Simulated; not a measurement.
**AlGeH5 (singlet): from Hartree-Fock to the top rungs at distance Ge1–Al2 = 4.053 Å, cc-pVDZ**

The task here is to estimate one member of a computed series from the others.

Program: an electronic-structure code, Gaussian basis. Level of theory: cc-pVDZ, core rule «outside noble gas», up to 19 orbitals frozen. These are calculated values, not measurements.

Plan: UHF; CCSD(T) on RHF; CCSD(T) on UHF; BCCD(T) on RHF; CISD; CCSDT(Q) on RHF; CASSCF and NEVPT2, 2 electrons in 2 orbitals; CASSCF and NEVPT2, 8 electrons in 8 orbitals.

19 further runs of the same task are left out: 2 for a mislabelled method, 11 that didn't finish, 6 set aside as unsound or not needed.

### The system

The geometry derives from a PBE0/def2-TZVP stationary point (not a proven minimum). One bond is set to the value named and the two fragments are kept rigid. No spin-orbit coupling is included. The filled d shell of Ge may be among the frozen orbitals whatever the setting's name suggests; the logs give the count.

7 atoms, charge 0, spin multiplicity 1.

Atoms are counted from 1 here; the program's logs count them from 0.

Bond lengths: Ge1–H3 1.541 Å, Ge1–H4 1.543 Å, Ge1–H5 1.543 Å, Al2–H6 1.588 Å, Al2–H7 1.588 Å. Angles: H3–Ge1–H4 106.9°, H3–Ge1–H5 106.9°, H4–Ge1–H5 106.0°, H6–Al2–H7 119.3°.

As a file:

```tsv
atom	x (Å)	y (Å)	z (Å)
Ge1	0.0000	0.0009	1.1216
Al2	0.0000	0.0011	-2.9314
H3	0.0000	1.4090	1.7465
H4	1.2327	-0.7388	1.6826
H5	-1.2327	-0.7388	1.6826
H6	0.0000	1.3582	-3.7555
H7	0.0000	-1.3819	-3.7122
```

The first run:

Input file in.yaml:

```yaml
crystal:
  periodic: [false, false, false]
  atoms:
    - {symbol: Ge, position_ang: [0.000000, 0.000877, 1.121553]}
    - {symbol: Al, position_ang: [0.000000, 0.001083, -2.931447]}
    - {symbol: H, position_ang: [0.000000, 1.409003, 1.746487]}
    - {symbol: H, position_ang: [1.232737, -0.738773, 1.682624]}
    - {symbol: H, position_ang: [-1.232737, -0.738773, 1.682624]}
    - {symbol: H, position_ang: [0.000000, 1.358233, -3.755476]}
    - {symbol: H, position_ang: [0.000000, -1.381856, -3.712205]}
basis:
  gaussian: {orbitals: cc-pVDZ}
magnetization: {spin_polarized: true, initial_magnetization: 0}
hamiltonian: {xc: hf}
output: {orbitals: {seedname: orbitals}}
```

The run is started by

```sh
$ dft run in.yaml --threads 1 --pin off --events-out ev --progress --plain --max-ram 2393MiB
```

Among the steps run: UHF; CCSD(T) on RHF; CCSD(T) on UHF; BCCD(T) on RHF; CISD; CCSDT(Q) on RHF; CASSCF and NEVPT2, 2 electrons in 2 orbitals; CASSCF and NEVPT2, 8 electrons in 8 orbitals.

One table of the session follows, with a row left open; its other results are not shown here.

```
         method  from RCCSDT(Q) (meV)
            RHF               +6519.6
            UHF               +5771.2
           RMP2               +1723.6
           UMP2               +1669.0
           CISD               +1008.4
          RCCSD                     ?
          UCCSD                +306.0
       RCCSD(T)                 +74.5
       UCCSD(T)                +153.7
        BCCD(T)                 +74.0
         RCCSDT                 +17.0
      RCCSDT(Q)                     0
    CASSCF pair               +5459.8
    NEVPT2 pair               +1354.3
CASSCF frontier               +4210.1
NEVPT2 frontier               +1205.3
```

Estimate the missing values for RCCSD.

The run gave: from RCCSDT(Q) (meV): +298.5. In the column «from RCCSDT(Q) (meV)» it lies between UCCSD(T) (+153.7) and UCCSD (+306.0).

Timing: 8 timed runs behind this (inputs of 7 atoms) took 1.3 to 9.5 s of wall time each (median 1.6 s), on one thread of AMD EPYC 9R45. Among them: BCCD(T)/cc-pVDZ, 1.5 s; CCSD(T)/cc-pVDZ (2 runs), 1.4 to 6.5 s each; CCSDT(Q)/cc-pVDZ, 9.5 s. This isn't a like-for-like benchmark. The hosts were shared, and the program was a development build.
